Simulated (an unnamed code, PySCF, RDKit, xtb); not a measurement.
**CH5NZn: ranking a sample of isomers**

Which of a sample of isomers of CH5NZn is the most stable in the gas at 298.15 K, and what are its properties? The sample is small against all isomers, and the most stable one of this formula need not be in it. One structure proposed beforehand is put among the starts (marked given), to see whether the search confirms or beats it.

The funnel: GFN2-xTB relaxations, single points with a density functional, relaxations at PBE0-D4/def2-SVP, harmonic vibrations, and a last energy at a higher level. All values are calculated.

1 further run of the same task is left out (set aside as unsound or not needed).

## 1. Possible bonding patterns

Isomers were drawn by moving bonds and hydrogen atoms under normal valences; this is a sample, not all of them. O–O, O–halogen and N–halogen bonds and N–N–N chains are not drawn. That gives 1 candidate.

```
label          SMILES     spin
 c275  [CH3][Zn][NH2]  singlet
```

Candidates are built by distance geometry, with a force field where one applies, in up to four conformers (letters a to d). 6 more come from a given structure, shaken or with two atoms exchanged.

## 2. First filter: tight binding

All 8 starts are relaxed the same way. One of them, c257 (given structure shaken), in full:

Contents of start.xyz:

```xyz
8
c257
C     -0.892487     1.124067    -0.944565
N      1.025318    -1.111646     0.786007
Zn     0.613935    -0.003901    -0.020062
H     -2.358327     0.543151    -1.157613
H     -1.541939     1.762619    -1.267355
H     -1.092685     2.151706    -0.027697
H      1.676883    -0.978092     1.555750
H      1.201300    -2.782249     0.395182
```

Started as:

```console
$ xtb start.xyz --gfn 2 --opt
```

Log, shortened:

```text
* xtb version 6.7.1
[...]
          :  # basis functions                  17          :
[...]
          :  # electrons                        16          :
[...]
          :  Hamiltonian                  GFN2-xTB          :
[...]
          :  net charge                          0          :
          :  unpaired electrons                  0          :
[...]
   *** convergence criteria satisfied after 12 iterations ***
[...]
   *** GEOMETRY OPTIMIZATION CONVERGED AFTER 28 ITERATIONS ***
[...]
   *** convergence criteria satisfied after 3 iterations ***
[...]
         ::                     SUMMARY                     ::
         :::::::::::::::::::::::::::::::::::::::::::::::::::::
         :: total energy              -8.102626611586 Eh    ::
         :: gradient norm              0.000458437314 Eh/a0 ::
         :: HOMO-LUMO gap              3.876464583632 eV    ::
         ::.................................................::
         :: SCC energy                -8.200273799570 Eh    ::
         :: -> isotropic ES            0.057606504349 Eh    ::
         :: -> anisotropic ES          0.003141379844 Eh    ::
         :: -> anisotropic XC          0.005676521145 Eh    ::
         :: -> dispersion             -0.002572041332 Eh    ::
         :: repulsion energy           0.097647187984 Eh    ::
         :: add. restraining           0.000000000000 Eh    ::
         :: total charge               0.000000000000 e     ::
         :::::::::::::::::::::::::::::::::::::::::::::::::::::
[...]
         8        2.0000           -0.3474856              -9.4556 (HOMO)
         9                         -0.2050281              -5.5791 (LUMO)
[...]
     #   Z          covCN         q      C6AA      α(0)
     1   6 C        3.606    -0.197    25.018     7.227
     2   7 N        2.505    -0.474    32.571     8.475
     3  30 Zn       1.616     0.259   122.109    21.586
     4   1 H        0.925     0.045     2.388     2.417
     5   1 H        0.925     0.044     2.390     2.417
     6   1 H        0.925     0.044     2.399     2.422
     7   1 H        0.860     0.140     1.474     1.902
     8   1 H        0.860     0.140     1.473     1.901
[...]
     #   Z sym  total        # sym  WBO       # sym  WBO       # sym  WBO
 ---------------------------------------------------------------------------
     1   6 C    3.978 --     5 H    0.977     6 H    0.970     4 H    0.969
                             3 Zn   0.790     2 N    0.264
     2   7 N    3.068 --     8 H    0.954     7 H    0.954     3 Zn   0.890
                             1 C    0.264
     3  30 Zn   1.795 --     2 N    0.890     1 C    0.790
     4   1 H    0.998 --     1 C    0.969
     5   1 H    0.998 --     1 C    0.977
     6   1 H    0.998 --     1 C    0.970
     7   1 H    0.981 --     2 N    0.954
     8   1 H    0.980 --     2 N    0.954
 ---------------------------------------------------------------------------
[...]
molecular dipole:
                 x           y           z       tot (Debye)
 q only:        0.046       0.256      -0.216
   full:        0.268       0.313      -0.317       1.320
molecular quadrupole (traceless):
[...]
          | TOTAL ENERGY               -8.102626611586 Eh   |
          | GRADIENT NORM               0.000458437314 Eh/α |
          | HOMO-LUMO GAP               3.876464583632 eV   |
           -------------------------------------------------
[...]
```

## 3. Distinct minima at GFN2-xTB

8 of the 8 relaxations converged; 4 ended on a minimum already found. 4 distinct structures remain:

```
label    start       SMILES after     spin  energy (kcal/mol)
 c331  altered     [CH3][Zn][NH2]  singlet                0.0
 c557  altered  [NH2][CH][ZnH2] ‡  singlet               18.5
 c954  altered   [CH3][N][ZnH2] ‡  singlet               47.4
 c218  altered   [NH2][C][ZnH3] ‡  triplet              107.2
```

‡ marks the bonded skeleton alone, with all bonds drawn single: no Lewis structure was assigned that passes a check against the bond lengths.

GFN2-xTB has no spin polarisation, so it can't rank spin states and is rough for open shells.

## 4. Single points on the low minima

A choice of the minima (the low ones first, few conformers of a pattern, up to a cap) and the lowest that fell apart get a single point at r2SCAN-D4/def2-SVP on the tight-binding geometry, and one at HF/STO-3G for comparison. The lowest singlets are also tried as triplets at the same geometry (label ending in t). The first, c331:

Contents of input.yaml:

```yaml
crystal:
  periodic: [false, false, false]
  atoms:
    - symbol: C
      position_ang: [-1.024536, 1.242129, -0.479747]
    - symbol: N
      position_ang: [1.140559, -1.564167, 0.913961]
    - symbol: Zn
      position_ang: [0.312828, -0.166274, 0.033642]
    - symbol: H
      position_ang: [-1.935238, 0.779519, -0.846533]
    - symbol: H
      position_ang: [-0.668549, 1.917198, -1.248454]
    - symbol: H
      position_ang: [-1.287221, 1.840077, 0.386977]
    - symbol: H
      position_ang: [2.003776, -1.424083, 1.419979]
    - symbol: H
      position_ang: [1.219224, -2.473798, 0.480953]
basis:
  gaussian: {orbitals: def2-SVP}
hamiltonian: {xc: r2scan, dispersion: d4}
scf: {lower_state_search: off}
output: {orbitals: {seedname: orbitals}}
```

Started as:

```console
$ dft run input.yaml --threads 2 --pin off --max-ram 5220MiB --events-out events.jsonl --progress --plain --runs-dir runs
```

Log, shortened:

```text
Warning: RAYON_NUM_THREADS=2 ignored (pool sized by the plan → 2); use --threads N
Functional definition: r2SCAN
  name "r2SCAN"
[...]
978 factors; their error is unknown
[...]
mean field -51017.36289292 eV, -1874.8535055043 hartree, gradient 1.8e-6 eV, S^2 0.000000; 0 other end points of the search recorded, 0 dependent functions left out
reference -51017.36290592 eV, -1874.8535059821 hartree; 24, 24 occupied and 60, 60 virtual orbitals, 978 factors
Total energy: -51017.38647631 eV, -1874.8543721776 hartree
Checks for a lower state left out: stability, starts, cluster_reference, orbital_swaps, neighbouring_geometries, increment
```

Wall time 1 s (2 threads of Intel Xeon 6975P-C (Granite Rapids), shared host).

Relative energies in kcal/mol, each column from its lowest structure that stays in one piece:

```
label             SMILES     spin  GFN2-xTB  HF/STO-3G  r2SCAN-D4/def2-SVP
 c331     [CH3][Zn][NH2]  singlet       0.0       65.5                 0.0
 c557  [NH2][CH][ZnH2] ‡  singlet      18.5      166.8                60.3
c954t   [CH3][N][ZnH2] ‡  triplet         –          –                88.1
c331t     [CH3][Zn][NH2]  triplet         –          –               102.1
 c954   [CH3][N][ZnH2] ‡  singlet      47.4      118.1               109.4
c557t  [NH2][CH][ZnH2] ‡  triplet         –          –               120.6
 c218   [NH2][C][ZnH3] ‡  triplet     107.2        0.0               142.3
```

‡ marks the bonded skeleton alone, with all bonds drawn single: no Lewis structure was assigned that passes a check against the bond lengths.

## 5. Third filter: density-functional geometries

3 candidates are relaxed at PBE0-D4/def2-SVP (chosen among the lowest in one piece, with other spins of them). The first, c331:

Contents of input.yaml:

```yaml
crystal:
  periodic: [false, false, false]
  atoms:
    - {symbol: C, position_ang: [-1.024536, 1.242129, -0.479747]}
    - {symbol: "N", position_ang: [1.140559, -1.564167, 0.913961]}
    - {symbol: Zn, position_ang: [0.312828, -0.166274, 0.033642]}
    - {symbol: H, position_ang: [-1.935238, 0.779519, -0.846533]}
    - {symbol: H, position_ang: [-0.668549, 1.917198, -1.248454]}
    - {symbol: H, position_ang: [-1.287221, 1.840077, 0.386977]}
    - {symbol: H, position_ang: [2.003776, -1.424083, 1.419979]}
    - {symbol: H, position_ang: [1.219224, -2.473798, 0.480953]}
basis:
  gaussian:
    orbitals: def2-SVP
hamiltonian:
  xc: {name: PBE0}
  dispersion: d4
relax:
  f_tol: 0.003
scf:
  lower_state_search: "off"
```

Started as:

```console
$ dft run input.yaml --threads 2 --pin off --max-ram 5220MiB --events-out events.jsonl --progress --plain --runs-dir runs
```

Log, shortened:

```text
Warning: RAYON_NUM_THREADS=2 ignored (pool sized by the plan → 2); use --threads N
[...]
Functional definition: PBE0
  name "PBE0"
[...]
910 factors; integrals over basis functions are off by at most 2.9e-4 eV
[...]
mean field -51009.46198115 eV, -1874.5631523522 hartree, gradient 2.9e-6 eV, S^2 0.000000; 0 other end points of the search recorded, 0 dependent functions left out
[...]
reference -51009.46201297 eV, -1874.5631535214 hartree; 24, 24 occupied and 60, 60 virtual orbitals, 910 factors
relax step   1: F+E_penalty+E_count = -51009.54238892 eV  Δ(F+E_penalty+E_count) = +0.000e0 eV  max|allowed force component| = 1.023e0 eV/Å  Δτ_max = 0.0000 Å  (14 SCF iters, accepted)
[...]
relax step   6: F+E_penalty+E_count = -51009.65719718 eV  Δ(F+E_penalty+E_count) = -8.533e-5 eV  max|allowed force component| = 1.145e-2 eV/Å  Δτ_max = 0.0081 Å  (14 SCF iters, accepted)
[...]
Total energy: -51009.65723771 eV, -1874.5703278984 hartree
Atom 0 at    -1.011441     1.202946    -0.447549 Å, force     0.000048    -0.000725     0.000868 eV/Å
Atom 1 at     1.125514    -1.562858     0.916993 Å, force     0.001810    -0.002022     0.000686 eV/Å
Atom 2 at     0.133711    -0.209757     0.207593 Å, force    -0.000744     0.000868    -0.000425 eV/Å
Atom 3 at    -1.942679     0.793554    -0.871531 Å, force    -0.000668    -0.000150    -0.000541 eV/Å
Atom 4 at    -0.519455     1.795440    -1.235096 Å, force     0.000454     0.000610    -0.000898 eV/Å
Atom 5 at    -1.294748     1.893772     0.362933 Å, force    -0.000131     0.000644     0.000362 eV/Å
Atom 6 at     2.020595    -1.345086     1.347078 Å, force    -0.000149     0.000565     0.000257 eV/Å
Atom 7 at     1.249347    -2.417410     0.380357 Å, force    -0.000620     0.000210    -0.000308 eV/Å
Dipole moment:     0.134093     0.035960    -0.147671 e Å
Checks for a lower state left out: stability, starts, cluster_reference, orbital_swaps, neighbouring_geometries, increment
```

It took 8.4 s on 2 threads of Intel Xeon 6975P-C (Granite Rapids), shared host.

Energy change by step (eV): 0.0000, -0.0889, -0.1125, -0.1119, -0.1147, -0.1148, -0.1148.

After the run. Bond lengths: C1–Zn3 1.933 Å, N2–Zn3 1.821 Å, C1–H4 1.102 Å, C1–H5 1.102 Å, C1–H6 1.102 Å, N2–H7 1.017 Å, N2–H8 1.017 Å. Angles: C1–Zn3–N2 175.9°, Zn3–C1–H4 111.1°, Zn3–C1–H5 111.8°, Zn3–C1–H6 111.2°, Zn3–N2–H7 119.0°, Zn3–N2–H8 119.0°, H4–C1–H5 107.6°, H4–C1–H6 107.4°, H5–C1–H6 107.7°, H7–N2–H8 107.2°.

## 6. Ranking at PBE0-D4/def2-SVP

```
label     spin  r2SCAN-D4/def2-SVP (kcal/mol)  PBE0-D4/def2-SVP, relaxed (kcal/mol)   time
 c331  singlet                            0.0                                   0.0  8.4 s
 c557  singlet                           60.3                                  61.3   19 s
c954t  triplet                           88.1                                  89.7   52 s
```

c331: Bond lengths: C1–Zn3 1.933 Å, N2–Zn3 1.821 Å, C1–H4 1.102 Å, C1–H5 1.102 Å, C1–H6 1.102 Å, N2–H7 1.017 Å, N2–H8 1.017 Å. Angles: C1–Zn3–N2 175.9°, Zn3–C1–H4 111.1°, Zn3–C1–H5 111.8°, Zn3–C1–H6 111.2°, Zn3–N2–H7 119.0°, Zn3–N2–H8 119.0°, H4–C1–H5 107.6°, H4–C1–H6 107.4°, H5–C1–H6 107.7°, H7–N2–H8 107.2°.

c557: Bond lengths: C1–N2 1.304 Å, C1–Zn3 2.064 Å, C1–H4 1.106 Å, Zn3–H5 1.569 Å, Zn3–H6 1.623 Å, N2–H7 1.017 Å, N2–H8 1.020 Å. Angles: N2–C1–Zn3 131.1°, C1–N2–H7 120.6°, C1–N2–H8 124.6°, N2–C1–H4 110.0°, Zn3–C1–H4 114.7°, C1–Zn3–H5 129.6°, C1–Zn3–H6 87.2°, H7–N2–H8 114.7°, H5–Zn3–H6 143.2°.

c954t: Bond lengths: C1–N2 1.396 Å, N2–Zn3 2.168 Å, C1–H4 1.107 Å, C1–H5 1.108 Å, C1–H6 1.108 Å, Zn3–H7 1.590 Å, Zn3–H8 1.559 Å. Angles: C1–N2–Zn3 137.3°, N2–C1–H4 111.0°, N2–C1–H5 110.8°, N2–C1–H6 110.8°, N2–Zn3–H7 85.7°, N2–Zn3–H8 115.7°, H4–C1–H5 108.5°, H4–C1–H6 108.5°, H5–C1–H6 107.1°, H7–Zn3–H8 158.6°.

## 7. Are they minima? Harmonic frequencies

The lowest few in one piece go on as finalists. Harmonic vibrations at PBE0-D4/def2-SVP test each finalist and give the zero-point energy and the thermal terms. The first, c331:

Contents of input.yaml:

```yaml
crystal:
  periodic: [false, false, false]
  atoms:
    - {symbol: C, position_ang: [-1.011441, 1.202946, -0.447549]}
    - {symbol: N, position_ang: [1.125514, -1.562858, 0.916993]}
    - {symbol: Zn, position_ang: [0.133711, -0.209757, 0.207593]}
    - {symbol: H, position_ang: [-1.942679, 0.793554, -0.871531]}
    - {symbol: H, position_ang: [-0.519455, 1.795440, -1.235096]}
    - {symbol: H, position_ang: [-1.294748, 1.893772, 0.362933]}
    - {symbol: H, position_ang: [2.020595, -1.345086, 1.347078]}
    - {symbol: H, position_ang: [1.249347, -2.417410, 0.380357]}
basis:
  gaussian:
    orbitals: def2-SVP
magnetization:
  spin_polarized: false
  initial_magnetization: 0
hamiltonian:
  xc: {name: PBE0}
  dispersion: d4
scf:
  lower_state_search: off
phonons: {}
```

Started as:

```console
$ dft run input.yaml --threads 2 --pin off --max-ram 5220MiB --events-out events.jsonl --progress --plain --runs-dir runs
```

Log, shortened:

```text
Warning: RAYON_NUM_THREADS=2 ignored (pool sized by the plan → 2); use --threads N
[... 2 set-up lines as earlier in the session ...]
[...]
910 factors; integrals over basis functions are off by at most 3.2e-4 eV
[...]
mean field -51009.57586511 eV, -1874.5673375104 hartree, gradient 2.1e-6 eV, S^2 0.000000; 0 other end points of the search recorded, 0 dependent functions left out
[...]
reference -51009.57589648 eV, -1874.5673386632 hartree; 24, 24 occupied and 60, 60 virtual orbitals, 910 factors
[...]
910 factors; integrals over basis functions are off by at most 3.2e-4 eV
mean field -51009.57571626 eV, -1874.5673320401 hartree, gradient 2.0e-6 eV, S^2 0.000000; 0 other end points of the search recorded, 0 dependent functions left out
[...]
reference -51009.57574761 eV, -1874.5673331926 hartree; 24, 24 occupied and 60, 60 virtual orbitals, 910 factors
[...]
910 factors; integrals over basis functions are off by at most 3.2e-4 eV
[...]
WARN: phonons: modes at or below zero, which the zero-point energy, F, S and C_V leave out: 1, the lowest at -7.03 cm⁻¹. A minimum has none, and a first-order saddle one
[...]
Total energy: -51009.65723802 eV, -1874.5703279099 hartree
Atom 0 at    -1.011441     1.202946    -0.447549 Å, force     0.000021    -0.000749     0.000845 eV/Å
Atom 1 at     1.125514    -1.562858     0.916993 Å, force     0.001805    -0.002038     0.000679 eV/Å
Atom 2 at     0.133711    -0.209757     0.207593 Å, force    -0.000728     0.000879    -0.000426 eV/Å
Atom 3 at    -1.942679     0.793554    -0.871531 Å, force    -0.000673    -0.000150    -0.000527 eV/Å
Atom 4 at    -0.519455     1.795440    -1.235096 Å, force     0.000477     0.000605    -0.000887 eV/Å
Atom 5 at    -1.294748     1.893772     0.362933 Å, force    -0.000135     0.000664     0.000365 eV/Å
Atom 6 at     2.020595    -1.345086     1.347078 Å, force    -0.000152     0.000565     0.000258 eV/Å
Atom 7 at     1.249347    -2.417410     0.380357 Å, force    -0.000616     0.000223    -0.000307 eV/Å
Dipole moment:     0.134092     0.035961    -0.147671 e Å
Vibrations: -7.03 142.03 146.42 342.79 543.17 644.42 689.61 695.81 730.48 1204.43 1429.20 1430.42 1538.26 3053.62 3154.93 3158.97 3576.33 3665.93 cm⁻¹, zero-point energy 1.620895 eV
Checks for a lower state left out: stability, starts, cluster_reference, orbital_swaps, neighbouring_geometries, increment
```

Run time: 40 s. Hardware: 2 threads of Intel Xeon 6975P-C (Granite Rapids), shared host.

## 8. Thermal terms of the finalists

At 298.15 K and 1 atm, ideal gas, rigid rotor and harmonic oscillator:

```
label             SMILES     spin  point group  lowest mode (cm⁻¹)  zero-point (kcal/mol)  G − E (kcal/mol)
 c331     [CH3][Zn][NH2]  singlet           C1                  8i                   37.4              19.7
 c557  [NH2][CH][ZnH2] ‡  singlet           C1                  96                   33.9              15.4
c954t   [CH3][N][ZnH2] ‡  triplet           Cs                  69                   31.4              11.9
```

Chiral structures get −RT ln 2 for their mirror image.

‡ marks the bonded skeleton alone, with all bonds drawn single: no Lewis structure was assigned that passes a check against the bond lengths.

c331 keeps an imaginary mode, a small one that points to a nearly free motion; the harmonic terms are rough for it.

## 9. Last filter: a higher level

Each finalist gets a single point at CCSD(T)/def2-TZVP.

c331, CCSD(T)/def2-TZVP:

Changes to input.yaml since step 7:

```diff
@@ -13,11 +13,5 @@
   gaussian:
-    orbitals: def2-SVP
-magnetization:
-  spin_polarized: false
-  initial_magnetization: 0
-hamiltonian:
-  xc: {name: PBE0}
-  dispersion: d4
-scf:
-  lower_state_search: off
-phonons: {}
+    orbitals: def2-TZVP
+correlation:
+  method: ccsd_t
+  frozen_orbitals: {H: 0, C: 1, "N": 1, Zn: 5}
```

Started as:

```console
$ dft run input.yaml --threads 2 --pin off --max-ram 5220MiB --events-out events.jsonl --progress --plain --runs-dir runs
```

Log, shortened:

```text
Warning: RAYON_NUM_THREADS=2 ignored (pool sized by the plan → 2); use --threads N
Functional definition: HF
  name "HF"
[...]
1050 factors; integrals over basis functions are off by at most 1.1e-3 eV
[...]
mean field -50968.57485506 eV, -1873.0605781825 hartree, gradient 1.1e-6 eV, S^2 0.000000; 0 other end points of the search recorded, 0 dependent functions left out
7 core orbitals not correlated: weight in the atoms' cores, before any rotation towards them, 1.000 or more for the frozen orbitals, at most 0.000 for the correlated occupied ones
reference -50968.57485506 eV, -1873.0605781825 hartree; 17, 17 occupied and 116, 116 virtual orbitals, 1050 factors
second order -29.24715779 eV of doubles, -0.00000000 eV of singles
cycle   1  -26.24868011 eV  change     3.0e0 eV  update   1.6e-1
[...]
cycle  12  -27.63088914 eV  change    1.1e-5 eV  update   7.7e-6
perturbative correction -0.76677942 eV, -0.0281786238 hartree
Total energy: -50996.97252361 eV, -1874.1041732533 hartree
```

Run time: 17 s. Hardware: 2 threads of Intel Xeon 6975P-C (Granite Rapids), shared host; peak memory 1 GiB.

## 10. c557 at CCSD(T)/def2-TZVP

Contents of input.yaml:

```yaml
basis:
  gaussian: {orbitals: def2-TZVP}
crystal:
  periodic: [false, false, false]
  atoms:
    - {symbol: C, position_ang: [-0.175542, -0.512062, -0.174388]}
    - {symbol: "N", position_ang: [0.774109, -1.085339, 0.511991]}
    - {symbol: Zn, position_ang: [-0.501491, 1.470191, -0.648027]}
    - {symbol: H, position_ang: [-1.086606, -1.139174, -0.156464]}
    - {symbol: H, position_ang: [-0.083073, 2.273423, -1.928792]}
    - {symbol: H, position_ang: [-1.283757, 1.598369, 0.768256]}
    - {symbol: H, position_ang: [1.686109, -0.644293, 0.603805]}
    - {symbol: H, position_ang: [0.670250, -1.961125, 1.023610]}
correlation: {method: ccsd_t, frozen_orbitals: {H: 0, C: 1, "N": 1, Zn: 5}}
```

Started as:

```console
$ dft run input.yaml --threads 2 --pin off --max-ram 5220MiB --events-out events.jsonl --progress --plain --runs-dir runs
```

Log, shortened:

```text
Warning: RAYON_NUM_THREADS=2 ignored (pool sized by the plan → 2); use --threads N
[... 2 set-up lines as earlier in the session ...]
[...]
1052 factors; integrals over basis functions are off by at most 1.2e-3 eV
[...]
mean field -50966.00329300 eV, -1872.9660750199 hartree, gradient 2.4e-6 eV, S^2 0.000000; 0 other end points of the search recorded, 0 dependent functions left out
7 core orbitals not correlated: weight in the atoms' cores, before any rotation towards them, 1.000 or more for the frozen orbitals, at most 0.000 for the correlated occupied ones
reference -50966.00329300 eV, -1872.9660750199 hartree; 17, 17 occupied and 116, 116 virtual orbitals, 1052 factors
second order -28.51694459 eV of doubles, -0.00000000 eV of singles
cycle   1  -25.69435870 eV  change     2.8e0 eV  update   1.7e-1
[...]
cycle  12  -27.18732701 eV  change    3.0e-5 eV  update   3.3e-5
perturbative correction -0.77884066 eV, -0.0286218665 hartree
Total energy: -50993.96946067 eV, -1873.9938127256 hartree
```

Run time: 14 s. Hardware: 2 threads of Intel Xeon 6975P-C (Granite Rapids), shared host; peak memory 1 GiB.

(Part 1 of 2 ends here.)
